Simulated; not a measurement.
# Ru3Se: one candidate structure

Aim: relax Ru3Se from this start, Cu3Au (L1_2) type (Pm-3m, No. 221), and see where it ends.

Method: DFT PBE, scalar-relativistic, plane waves, PAW.

1 further run of the same task is left out (it didn't finish).

## 1. Starting point

Symmetry: Pm-3m, No. 221, cubic system. Conventional cell: a = 3.991 Å, b = 3.991 Å, c = 3.991 Å, α = 90.00°, β = 90.00°, γ = 90.00°. Ru (site symmetry 4/mmm) is surrounded by 8 Ru at 2.82 Å and 4 Se at 2.82 Å. Around Se (site symmetry m-3m) lie 12 Ru at 2.82 Å.

As a file:

```xyz
4
Lattice="3.9907 0.0000 0.0000 0.0000 3.9907 0.0000 0.0000 0.0000 3.9907" Properties=species:S:1:pos:R:3 pbc="T T T"
Ru    0.0000    1.9953    1.9953
Ru    1.9953    0.0000    1.9953
Ru    1.9953    1.9953    0.0000
Se    0.0000    0.0000    0.0000
```

## 2. A first look at the start

Input file input.yaml:

```yaml
crystal:
  lattice:
    - [3.9906975211, 0.0, 0.0]
    - [0.0, 3.9906975211, 0.0]
    - [0.0, 0.0, 3.9906975211]
  atoms:
    - { symbol: Ru, position: [0.0, 0.5, 0.5], spin: 1.0 }
    - { symbol: Ru, position: [0.5, 0.0, 0.5], spin: 1.0 }
    - { symbol: Ru, position: [0.5, 0.5, 0.0], spin: 1.0 }
    - { symbol: Se, position: [0.0, 0.0, 0.0] }
basis:
  ecutwfc: 420
kpoints:
  mp_grid: { grid: [4, 4, 4] }
hamiltonian:
  xc: pbe
scf:
  occupations: { method: gaussian, width: 0.1 }
  lower_state_search: "off"
output:
  forces: true
  stress: true
  eigenvalues: true
  populations: true
magnetization:
  spin_polarized: true
```

The run is started by

```bash
$ dft run input.yaml --threads 1 --pin off --max-ram 2560MiB --backend cpu --events-out ev --progress --plain --runs-dir out
```

Log, cut to the lines that bear on the results:

```text
[...]
SCF converged after 21 iterations
Magnetization: 0.0000 μB (32.0000 up, 32.0000 down)
Absolute magnetization: 0.0000 μB (∫|ρ↑−ρ↓|, with the PAW one-centre terms)
Spin contamination: 0.0000 ħ² per cell (⟨S²⟩ above its minimum at these occupations)
Per-site moments (μB) at R_I (Å): [(3.87282314050131e-6, 1.164012827519089), (3.872823140490605e-6, 1.164012827519089), (3.872823140333381e-6, 1.164012827519089), (-6.674059336346152e-7, 1.164012827519089)]
Free energy (F): -23102.609465 eV
[...]
E sigma→0 (E₀):  -23102.597167 eV
Entropy (-TS):   -0.024595 eV (-6.149 meV/atom)
Fermi energy:    18.660259 eV
[...]
--- Forces (eV/Å), atoms counted from 1 ---
  atom   1  Ru     0.00000000     0.00000000    -0.00000000
  atom   2  Ru     0.00000000    -0.00000000     0.00000000
  atom   3  Ru     0.00000000     0.00000000    -0.00000000
  atom   4  Se    -0.00000000     0.00000000     0.00000000
[...]
--- Stress (GPa, compression-positive) ---
      -16.378664       0.000000       0.000000
        0.000000     -16.378664      -0.000000
        0.000000      -0.000000     -16.378664
  P = ⅓ Tr σ = -16.3787 GPa (-163.787 kbar)
--- Band table (eV; the first three rows and the last of 20) ---
[...]
--- Löwdin populations: 4 sites ---
  site symbol       q [e]    m [muB]
     0     Ru     15.9511     0.0000
     1     Ru     15.9511     0.0000
     2     Ru     15.9511     0.0000
     3     Se     15.8064    -0.0000
  spilling = 0.005320 (of n_electrons = 64.000000)
```

Run time: 4.2 s. Hardware: 1 thread of Intel Xeon 6975P-C (Granite Rapids), shared host; peak memory 0.39 GiB.

Per atom:

```csv
atom,Löwdin electrons
Ru1,15.95
Ru2,15.95
Ru3,15.95
Se4,15.81
```

The Löwdin counts miss 0.34 of the 64 electrons, which the atomic orbitals do not span, so they are no charges.

From the probe: pressure -16.4 GPa, largest force 0.00 eV/Å, gap on this mesh none (metal). Stress or forces are large, so a loose relaxation on a coarse mesh comes first.

## 3. Rough relaxation on the coarse mesh

Input file input.yaml:

```yaml
crystal:
  lattice:
    - [3.9906975211, 0.0, 0.0]
    - [0.0, 3.9906975211, 0.0]
    - [0.0, 0.0, 3.9906975211]
  atoms:
    - { symbol: Ru, position: [0.0, 0.5, 0.5] }
    - { symbol: Ru, position: [0.5, 0.0, 0.5] }
    - { symbol: Ru, position: [0.5, 0.5, 0.0] }
    - { symbol: Se, position: [0.0, 0.0, 0.0] }
basis:
  ecutwfc: 420
kpoints:
  mp_grid: { grid: [4, 4, 4] }
hamiltonian:
  xc: pbe
scf:
  occupations: { method: gaussian, width: 0.1 }
  lower_state_search: "off"
output:
  forces: true
  stress: true
  eigenvalues: true
relax:
  adjacent_minimum: "off"
  f_tol: 0.04
  max_steps: 70
  cell: { stress_tol: 0.4 }
```

The run is started by

```bash
$ dft run input.yaml --threads 1 --pin off --max-ram 2560MiB --backend cpu --events-out ev --progress --plain --runs-dir out
```

Log:

```text
Warning: RAYON_NUM_THREADS=1 ignored (pool sized by the plan → 1); use --threads N
Engine: dft, x86_64-unknown-linux-gnu
Pseudopotentials: kind: paw
Pseudopotential: Ru, paw, valence charge 16, recommended cutoff 420 eV (normal), Ru.paw
Pseudopotential: Se, paw, valence charge 16, recommended cutoff 420 eV (normal), Se.paw
Functional definition: PBE
  parameter kappa = 0.804
  parameter beta = 0.06672455060314922
  exchange = pbe_x(kappa = kappa, mu = beta*pi^2/3)
  correlation = pbe_c(beta = beta)
Crystal: 4 atoms, lattice volume = 63.555 Å³
Basis set: ecut = 420 eV, 1237 PW (Γ), exchange–correlation on 54×54×54 points (8 copies of the dense FFT grid, shifted against one another)
Bands: 39, of which v1, the nominal top of the filled ones, is band 32 counted from 1 (31 counted from 0)
Symmetry: 48 space group operations
Space group: Pm-3m (ITA 221), of the structure as read, at distance tolerance 4.0e-5 Å
k-points: 10 of 64
Non-local potential: Ru, projectors of the file, l = 0: 3, l = 1: 2, l = 2: 2, l = 3: 1
Non-local potential: Se, projectors of the file, l = 0: 2, l = 1: 2, l = 2: 3, l = 3: 1
PAW form: soft (Blöchl's): semilocal exchange-correlation on the pseudo side does not see the compensation charge
PAW one-centre angular grid: Ru, 590 points (default); XC on 64 Gauss nodes
PAW one-centre angular grid: Se, 590 points (default); XC on 64 Gauss nodes
Initial density: superposition of atomic densities (neutral atoms: chi_scale 0, normalization atom), corrected by the library's trained network
Initial wavefunctions: pseudopotential atomic-orbital guess
Functional: x = pbe(κ = 0.804, μ = 0.2195149727645171), c = pbe(β = 0.06672455060314922)
SCF iter   1: F=—  HF=-23102.614358 eV  |F-HF|=—  |Δ(HF+E_count)|=         —  Δρ=1.20e-2  dr2=4.51e-2  ethr=1.77e-3  ⟨swp⟩=5.0  Hψ=1302  notcnv=0
preconditioner: auto → Resta (q_TF=auto, 2.731 Å⁻¹)  ε∞=19.4  [insulator: Δε(μ)=0.171 eV  Ē_g=5.952 eV  σ=0.100 eV  W_gap=0.61  n_scr=26 (ndim 8)  ℏωp=25.5 eV  f_vac=0.000  D(μ)=4.76/eV (n_scr^D=56)  ε∞_Penn≈19.4]
SCF iter   2: F=—  HF=-23102.610156 eV  |F-HF|=—  |Δ(HF+E_count)|=   4.20e-3  Δρ=5.61e-3  dr2=9.80e-3  ethr=7.05e-5  ⟨swp⟩=1.4  Hψ=475  notcnv=0
SCF iter   3: F=—  HF=-23102.609546 eV  |F-HF|=—  |Δ(HF+E_count)|=   6.11e-4  Δρ=8.47e-4  dr2=3.59e-4  ethr=1.53e-5  ⟨swp⟩=2.0  Hψ=483  notcnv=0
SCF iter   4: F=—  HF=-23102.609549 eV  |F-HF|=—  |Δ(HF+E_count)|=   3.79e-6  Δρ=1.77e-4  dr2=1.88e-5  ethr=5.61e-7  ⟨swp⟩=2.1  Hψ=631  notcnv=0
SCF iter   5: F=—  HF=-23102.609465 eV  |F-HF|=—  |Δ(HF+E_count)|=   8.41e-5  Δρ=8.86e-5  dr2=5.63e-6  ethr=2.93e-8  ⟨swp⟩=2.0  Hψ=657  notcnv=0
SCF iter   6: F=—  HF=-23102.609465 eV  |F-HF|=—  |Δ(HF+E_count)|=   6.58e-7  Δρ=2.29e-5  dr2=3.41e-7  ethr=8.80e-9  ⟨swp⟩=2.0  Hψ=490  notcnv=0
SCF iter   7: F=-23102.609465 eV  HF=-23102.609465 eV  |F-HF|=1.57e-9  |Δ(HF+E_count)|=   5.05e-8  Δρ=4.47e-6  dr2=9.57e-9  ethr=1.56e-10  ⟨swp⟩=7.5  Hψ=1579  notcnv=0
SCF 1 converged in 7 iterations: F = -23102.609465 eV  dr2 = 9.57e-9
relax step   1: F+E_penalty+E_count = -23102.60946457 eV  Δ(F+E_penalty+E_count) = +0.000e0 eV  max|allowed force component| = 4.983e-29 eV/Å  Δτ_max = 0.0000 Å  P = -16.379 GPa  Ω = 63.555 Å³  (7 SCF iters, dr2 threshold 1.00e-7 eV, accepted)
Crystal: 4 atoms, lattice volume = 54.705 Å³
Basis set: ecut = 420 eV, 1045 PW (Γ), exchange–correlation on 54×54×54 points (8 copies of the dense FFT grid, shifted against one another)
Initial density: handed on by an earlier stage of this run
Initial wavefunctions: those handed on with the density
iter 1 solved again at ethr=8.05e-5 eV; its pass at ethr=3.10e-3 eV (dr2=5.15e-2 eV) is discarded
SCF iter   1: F=—  HF=-23102.818950 eV  |F-HF|=—  |Δ(HF+E_count)|=         —  Δρ=8.70e-3  dr2=5.17e-2  ethr=8.05e-5  ⟨swp⟩=1.0  Hψ=1969  notcnv=0
preconditioner: auto → Kerker (q_TF=auto, 2.801 Å⁻¹)  [metal: Δε(μ)=0.017 eV  Ē_g=7.045 eV  σ=0.100 eV  W_gap=0.09  n_scr=18 (ndim 8)  ℏωp=27.5 eV  f_vac=0.000  D(μ)=4.36/eV (n_scr^D=56)]
SCF iter   2: F=—  HF=-23102.811805 eV  |F-HF|=—  |Δ(HF+E_count)|=   7.15e-3  Δρ=5.24e-3  dr2=2.22e-2  ethr=8.05e-5  ⟨swp⟩=1.2  Hψ=392  notcnv=0
SCF iter   3: F=—  HF=-23102.806358 eV  |F-HF|=—  |Δ(HF+E_count)|=   5.45e-3  Δρ=8.49e-4  dr2=5.91e-4  ethr=3.46e-5  ⟨swp⟩=2.0  Hψ=588  notcnv=0
SCF iter   4: F=—  HF=-23102.806190 eV  |F-HF|=—  |Δ(HF+E_count)|=   1.68e-4  Δρ=3.67e-4  dr2=4.31e-5  ethr=9.23e-7  ⟨swp⟩=2.0  Hψ=672  notcnv=0
SCF iter   5: F=—  HF=-23102.806124 eV  |F-HF|=—  |Δ(HF+E_count)|=   6.57e-5  Δρ=1.03e-4  dr2=5.69e-6  ethr=6.73e-8  ⟨swp⟩=2.0  Hψ=596  notcnv=0
SCF iter   6: F=-23102.806123 eV  HF=-23102.806123 eV  |F-HF|=1.74e-7  |Δ(HF+E_count)|=   9.97e-7  Δρ=2.75e-5  dr2=3.86e-7  ethr=6.25e-10  ⟨swp⟩=3.8  Hψ=1797  notcnv=0
SCF 2 converged in 6 iterations: F = -23102.806123 eV  dr2 = 3.86e-7
relax step   2: F+E_penalty+E_count = -23102.80612322 eV  Δ(F+E_penalty+E_count) = -1.967e-1 eV  max|allowed force component| = 5.654e-30 eV/Å  Δτ_max = 0.0000 Å  P = +13.846 GPa  Ω = 54.705 Å³  energy of the carried Pulay correction = +2.414e-3 eV  (6 SCF iters, dr2 threshold 4.00e-7 eV, accepted)
Crystal: 4 atoms, lattice volume = 58.432 Å³
Basis set: ecut = 420 eV, 1189 PW (Γ), exchange–correlation on 54×54×54 points (8 copies of the dense FFT grid, shifted against one another)
iter 1 solved again at ethr=1.71e-5 eV; its pass at ethr=3.10e-3 eV (dr2=1.10e-2 eV) is discarded
SCF iter   1: F=—  HF=-23102.930998 eV  |F-HF|=—  |Δ(HF+E_count)|=         —  Δρ=3.83e-3  dr2=1.09e-2  ethr=1.71e-5  ⟨swp⟩=2.0  Hψ=1661  notcnv=0
preconditioner: auto → Kerker (q_TF=auto, 2.770 Å⁻¹)  [metal: Δε(μ)=0.138 eV  Ē_g=6.544 eV  σ=0.100 eV  W_gap=0.49  n_scr=18 (ndim 8)  ℏωp=26.6 eV  f_vac=0.000  D(μ)=4.63/eV (n_scr^D=56)]
SCF iter   2: F=—  HF=-23102.929771 eV  |F-HF|=—  |Δ(HF+E_count)|=   1.23e-3  Δρ=2.31e-3  dr2=4.72e-3  ethr=1.70e-5  ⟨swp⟩=1.0  Hψ=390  notcnv=0
SCF iter   3: F=—  HF=-23102.928701 eV  |F-HF|=—  |Δ(HF+E_count)|=   1.07e-3  Δρ=3.64e-4  dr2=1.20e-4  ethr=7.38e-6  ⟨swp⟩=2.0  Hψ=515  notcnv=0
SCF iter   4: F=—  HF=-23102.928578 eV  |F-HF|=—  |Δ(HF+E_count)|=   1.24e-4  Δρ=1.42e-4  dr2=7.80e-6  ethr=1.87e-7  ⟨swp⟩=2.0  Hψ=678  notcnv=0
SCF iter   5: F=—  HF=-23102.928574 eV  |F-HF|=—  |Δ(HF+E_count)|=   3.37e-6  Δρ=4.52e-5  dr2=1.32e-6  ethr=1.22e-8  ⟨swp⟩=2.0  Hψ=600  notcnv=0
SCF iter   6: F=-23102.928574 eV  HF=-23102.928574 eV  |F-HF|=5.39e-8  |Δ(HF+E_count)|=   2.66e-7  Δρ=1.31e-5  dr2=9.98e-8  ethr=6.25e-10  ⟨swp⟩=5.0  Hψ=1462  notcnv=0
SCF 3 converged in 6 iterations: F = -23102.928574 eV  dr2 = 9.98e-8
relax step   3: F+E_penalty+E_count = -23102.92857413 eV  Δ(F+E_penalty+E_count) = -1.225e-1 eV  max|allowed force component| = 9.598e-30 eV/Å  Δτ_max = 0.0000 Å  P = -2.248 GPa  Ω = 58.432 Å³  energy of the carried Pulay correction = +1.354e-3 eV  (6 SCF iters, dr2 threshold 4.00e-7 eV, accepted)
Crystal: 4 atoms, lattice volume = 57.837 Å³
Basis set: ecut = 420 eV, 1141 PW (Γ), exchange–correlation on 54×54×54 points (8 copies of the dense FFT grid, shifted against one another)
iter 1 solved again at ethr=3.86e-7 eV; its pass at ethr=3.10e-3 eV (dr2=2.47e-4 eV) is discarded
SCF iter   1: F=—  HF=-23102.933224 eV  |F-HF|=—  |Δ(HF+E_count)|=         —  Δρ=5.94e-4  dr2=2.58e-4  ethr=3.86e-7  ⟨swp⟩=2.0  Hψ=1636  notcnv=0
preconditioner: auto → Kerker (q_TF=auto, 2.775 Å⁻¹)  [metal: Δε(μ)=0.123 eV  Ē_g=6.621 eV  σ=0.100 eV  W_gap=0.46  n_scr=18 (ndim 8)  ℏωp=26.7 eV  f_vac=0.000  D(μ)=4.56/eV (n_scr^D=56)]
SCF iter   2: F=—  HF=-23102.933105 eV  |F-HF|=—  |Δ(HF+E_count)|=   1.19e-4  Δρ=3.58e-4  dr2=1.11e-4  ethr=3.86e-7  ⟨swp⟩=1.0  Hψ=390  notcnv=0
SCF iter   3: F=—  HF=-23102.933079 eV  |F-HF|=—  |Δ(HF+E_count)|=   2.63e-5  Δρ=5.78e-5  dr2=3.53e-6  ethr=1.73e-7  ⟨swp⟩=2.3  Hψ=567  notcnv=0
iter 4 did not close the SCF: its close was put off for the readings that it lacked (scf_convergence_deferred on its scf_iter line)
SCF iter   4: F=-23102.933078 eV  HF=-23102.933078 eV  |F-HF|=2.03e-7  |Δ(HF+E_count)|=   1.05e-6  Δρ=2.61e-5  dr2=2.55e-7  ethr=5.52e-9  ⟨swp⟩=2.0  Hψ=667  notcnv=0
iter 5 did not close the SCF: its close was put off for the readings that it lacked (scf_convergence_deferred on its scf_iter line)
SCF iter   5: F=-23102.933078 eV  HF=-23102.933078 eV  |F-HF|=1.82e-8  |Δ(HF+E_count)|=   9.32e-8  Δρ=8.13e-6  dr2=3.95e-8  ethr=3.99e-10  ⟨swp⟩=2.0  Hψ=602  notcnv=0
SCF iter   6: F=-23102.933078 eV  HF=-23102.933078 eV  |F-HF|=9.50e-10  |Δ(HF+E_count)|=   5.94e-9  Δρ=2.07e-6  dr2=2.27e-9  ethr=6.18e-11  ⟨swp⟩=2.0  Hψ=1208  notcnv=0
SCF 4 converged in 6 iterations: F = -23102.933078 eV  dr2 = 2.27e-9
relax step   4: F+E_penalty+E_count = -23102.93307766 eV  Δ(F+E_penalty+E_count) = -4.504e-3 eV  max|allowed force component| = 8.612e-30 eV/Å  Δτ_max = 0.0000 Å  P = -0.067 GPa  Ω = 57.837 Å³  energy of the carried Pulay correction = +1.519e-3 eV  (6 SCF iters, dr2 threshold 4.00e-7 eV, accepted)
Initial wavefunctions: pseudopotential atomic-orbital guess (no wavefunctions were taken with the density)
iter 1 solved again at ethr=4.84e-8 eV; its pass at ethr=3.10e-3 eV (dr2=3.10e-5 eV) is discarded
SCF iter   1: F=—  HF=-23102.930944 eV  |F-HF|=—  |Δ(HF+E_count)|=         —  Δρ=2.69e-4  dr2=6.72e-6  ethr=4.84e-8  ⟨swp⟩=3.0  Hψ=2400  notcnv=0
preconditioner: auto → Kerker (q_TF=auto, 2.775 Å⁻¹)  [metal: Δε(μ)=0.126 eV  Ē_g=6.621 eV  σ=0.100 eV  W_gap=0.47  n_scr=18 (ndim 8)  ℏωp=26.7 eV  f_vac=0.000  D(μ)=4.56/eV (n_scr^D=56)]
SCF iter   2: F=—  HF=-23102.930858 eV  |F-HF|=—  |Δ(HF+E_count)|=   8.65e-5  Δρ=1.40e-4  dr2=1.66e-6  ethr=1.05e-8  ⟨swp⟩=2.1  Hψ=713  notcnv=0
SCF iter   3: F=—  HF=-23102.930858 eV  |F-HF|=—  |Δ(HF+E_count)|=   1.42e-7  Δρ=1.74e-5  dr2=3.79e-8  ethr=2.60e-9  ⟨swp⟩=2.0  Hψ=711  notcnv=0
iter 4 did not close the SCF: its close was put off for the readings that it lacked (scf_convergence_deferred on its scf_iter line)
SCF iter   4: F=-23102.930858 eV  HF=-23102.930858 eV  |F-HF|=8.08e-10  |Δ(HF+E_count)|=   1.10e-8  Δρ=2.53e-6  dr2=1.26e-9  ethr=5.92e-11  ⟨swp⟩=2.0  Hψ=685  notcnv=0
iter 5 did not close the SCF: its close was put off for the readings that it lacked (scf_convergence_deferred on its scf_iter line)
SCF iter   5: F=-23102.930858 eV  HF=-23102.930858 eV  |F-HF|=2.91e-11  |Δ(HF+E_count)|=  4.00e-11  Δρ=6.11e-7  dr2=9.25e-11  ethr=1.97e-12  ⟨swp⟩=2.0  Hψ=696  notcnv=0
SCF iter   6: F=-23102.930858 eV  HF=-23102.930858 eV  |F-HF|=3.64e-12  |Δ(HF+E_count)|=  4.37e-11  Δρ=1.19e-7  dr2=4.76e-12  ethr=1.00e-12  ⟨swp⟩=2.1  Hψ=1117  notcnv=0
SCF 5 converged in 6 iterations: F = -23102.930858 eV  dr2 = 4.76e-12
relax step   5: F+E_penalty+E_count = -23102.93085788 eV  Δ(F+E_penalty+E_count) = +2.220e-3 eV  max|allowed force component| = 8.020e-30 eV/Å  Δτ_max = 0.0000 Å  P = -0.026 GPa  Ω = 57.837 Å³  stress off target by 2.60e-2 GPa  SCF on the basis re-selected at this cell (its energy is not comparable with the rows above)  (6 SCF iters)
basis re-selected at this cell: Δ(F+E_penalty+E_count) = +2.220e-3 eV, ΔP = +0.041 GPa vs the last step (what re-selecting the basis moved, of the pressure what is left beyond the Pulay correction that the steps carried, after the strain that the cell walked since its last selection, with what the two solves' SCF thresholds leave and, on support functions, any second-order correction that the steps lacked; it is no measure of the basis error at this ecutwfc). This SCF's stress stands 2.60e-2 GPa from its target on what of the cell is left free (relax.cell.stress_tol is 4.00e-1 GPa) and its largest allowed force component is 8.02e-30 eV/Å (relax.f_tol is 4.00e-2 eV/Å): within both
SCF converged after 6 iterations
Free energy (F): -23102.930858 eV
Harris-Foulkes:  -23102.930858 eV  (|F-HF|=3.64e-12)
Internal energy: -23102.908040 eV  (E = F + TS)
E sigma→0 (E₀):  -23102.919449 eV
Entropy (-TS):   -0.022818 eV (-5.704 meV/atom)
Fermi energy:    20.985194 eV
--- Per-component energies (eV) ---
  E_band       = -465.036130
  E_kinetic    = 1668.416262
  E_local      = -5695.461581  (includes V_loc(G=0)·N_el)
  E_nonlocal   = 446.666269
  E_hartree    = 2194.279881
  E_xc         = -675.369395
  E_vxc        = -815.395063  (∫ρ·V_xc dr)
  E_paw        = -12300.762149  (= ΣΔE_a)
  E_vpaw       = -457.820740  (= ΣTr[D̂ρ^β])
  E_aug_tail   = -0.001055  (compensation charges beyond the density's cutoff)
  E_ewald      = -8740.676272
  E_smearing   = -0.022818  (= −TS)
  E_closure    = -0.000000  (closes the sum)
  Σ components = -23102.930858   (vs F -23102.930858, Δ=0.00e0)
--- Forces (eV/Å), atoms counted from 1 ---
  atom   1  Ru     0.00000000    -0.00000000     0.00000000
  atom   2  Ru     0.00000000     0.00000000     0.00000000
  atom   3  Ru     0.00000000    -0.00000000     0.00000000
  atom   4  Se     0.00000000     0.00000000    -0.00000000
  max |Σ_I F_I| component: 9.47e-30 eV/Å
--- Stress (GPa, compression-positive) ---
       -0.026018       0.000000       0.000000
        0.000000      -0.026018      -0.000000
        0.000000      -0.000000      -0.026018
  P = ⅓ Tr σ = -0.0260 GPa (-0.260 kbar)
--- Band table (eV; the first three rows and the last of 10) ---
  k-point 0: bands = ["-51.4458", "-51.3033", "-51.3033", "-28.7184", "-28.7184", "-28.7173", "-28.7173", "-28.7173", "-21.7304", "-21.7304", "-21.7304", "-21.3185", "-21.3185", "-21.3185", "-21.1345", "-21.1345", "-21.1345", "5.3110", "14.8077", "16.2740", "16.2740", "16.4133", "16.4133", "16.4133", "17.0748", "17.0748", "17.0748", "20.0083", "20.0083", "20.0083", "20.5960", "21.6602", "21.6602", "22.7405", "23.2581", "23.2581", "23.2581", "28.6597", "28.6597"]
  k-point 1: bands = ["-51.4277", "-51.3214", "-51.3031", "-28.7187", "-28.7182", "-28.7176", "-28.7176", "-28.7173", "-21.6834", "-21.6834", "-21.6507", "-21.3363", "-21.3363", "-21.3234", "-21.2296", "-21.1652", "-21.1652", "5.6328", "14.1752", "15.4903", "15.6523", "15.6523", "16.6599", "16.9379", "17.8298", "17.8298", "17.9497", "19.5810", "20.8924", "20.9631", "20.9631", "21.6137", "22.0554", "22.1453", "22.1453", "22.2679", "23.2602", "26.4546", "28.8430"]
  k-point 2: bands = ["-51.3983", "-51.3508", "-51.3030", "-28.7189", "-28.7180", "-28.7179", "-28.7179", "-28.7173", "-21.6215", "-21.6215", "-21.4582", "-21.4376", "-21.3722", "-21.3722", "-21.3283", "-21.1926", "-21.1926", "6.0126", "12.9025", "15.2119", "15.2119", "16.3086", "16.9914", "17.9764", "18.8693", "18.8693", "18.9182", "19.0771", "19.8966", "20.0245", "20.0245", "20.6811", "21.8416", "21.8696", "22.9595", "22.9595", "23.2623", "26.9184", "27.5577"]
  k-point 9: bands = ["-51.3500", "-51.3500", "-51.3500", "-28.7177", "-28.7177", "-28.7173", "-28.7173", "-28.7173", "-21.9632", "-21.6418", "-21.6418", "-21.6418", "-21.1949", "-21.1949", "-21.1139", "-21.1139", "-21.1139", "6.0580", "15.6058", "15.6058", "15.6058", "16.1512", "16.1512", "16.1512", "18.6263", "18.6263", "18.6263", "19.8774", "19.9019", "19.9019", "19.9019", "20.7058", "20.7058", "21.9158", "22.7806", "22.7806", "22.7806", "27.9610", "27.9610"]
--- Relaxed structure (4 steps of the walk, 4 accepted, 1 SCFs on fresh bases) ---
  F+E_penalty+E_count = -23102.93085788 eV   max|allowed force component| = 8.020e-30 eV/Å   (the final SCF, on the basis selected at the relaxed cell)
  cell:  # Å, volume = 57.8374 Å³
    - [3.8672567001846203, -2.888894916580854e-34, -9.629649721936173e-35]
    - [2.2469182684517753e-34, 3.8672567001846203, 0.0]
    - [4.172848212839011e-34, 0.0, 3.8672567001846203]
  atoms:
    - { symbol: Ru, position: [5.2156512811369914e-36, 0.5, 0.5] }
    - { symbol: Ru, position: [0.5, 6.032560517943577e-36, 0.5] }
    - { symbol: Ru, position: [0.5, 0.5, 4.524420388460371e-36] }
    - { symbol: Se, position: [2.63296130938914e-35, -2.211938856580365e-35, -5.5298471414471976e-36] }
```

Run time: 4.8 s. Hardware: 1 thread of Intel Xeon 6975P-C (Granite Rapids), shared host; peak memory 0.39 GiB.

Relaxation path:

```
step  energy from step 1 (eV/cell)  largest force component (eV/Å)  pressure (GPa)  volume (Å³)
   1                        0.0000                          0.0000          -16.38        63.55
   2                       -0.1967                          0.0000           13.85        54.71
   3                       -0.3191                          0.0000           -2.25        58.43
   4                       -0.3236                          0.0000           -0.07        57.84
   5                       -0.3214                          0.0000           -0.03        57.84
```

Step 1 is the start. Step 5 repeats the geometry before it on a plane-wave basis chosen anew for that cell, so its energy need not be comparable with the rows above.

|  | before | after | change |
| --- | --- | --- | --- |
| a (Å) | 3.991 | 3.867 | -3.1 % |
| b (Å) | 3.991 | 3.867 | -3.1 % |
| c (Å) | 3.991 | 3.867 | -3.1 % |
| volume (Å³/atom) | 15.89 | 14.46 | -9.0 % |
| shortest distance (Å) | 2.822 | 2.735 | -3.1 % |
| space group (0.01 Å) | Pm-3m | Pm-3m | same |

Forces and stress were held to the start's 48 operations: a distortion of lower symmetry was not tested.

(Part 1 of 2 ends here.)
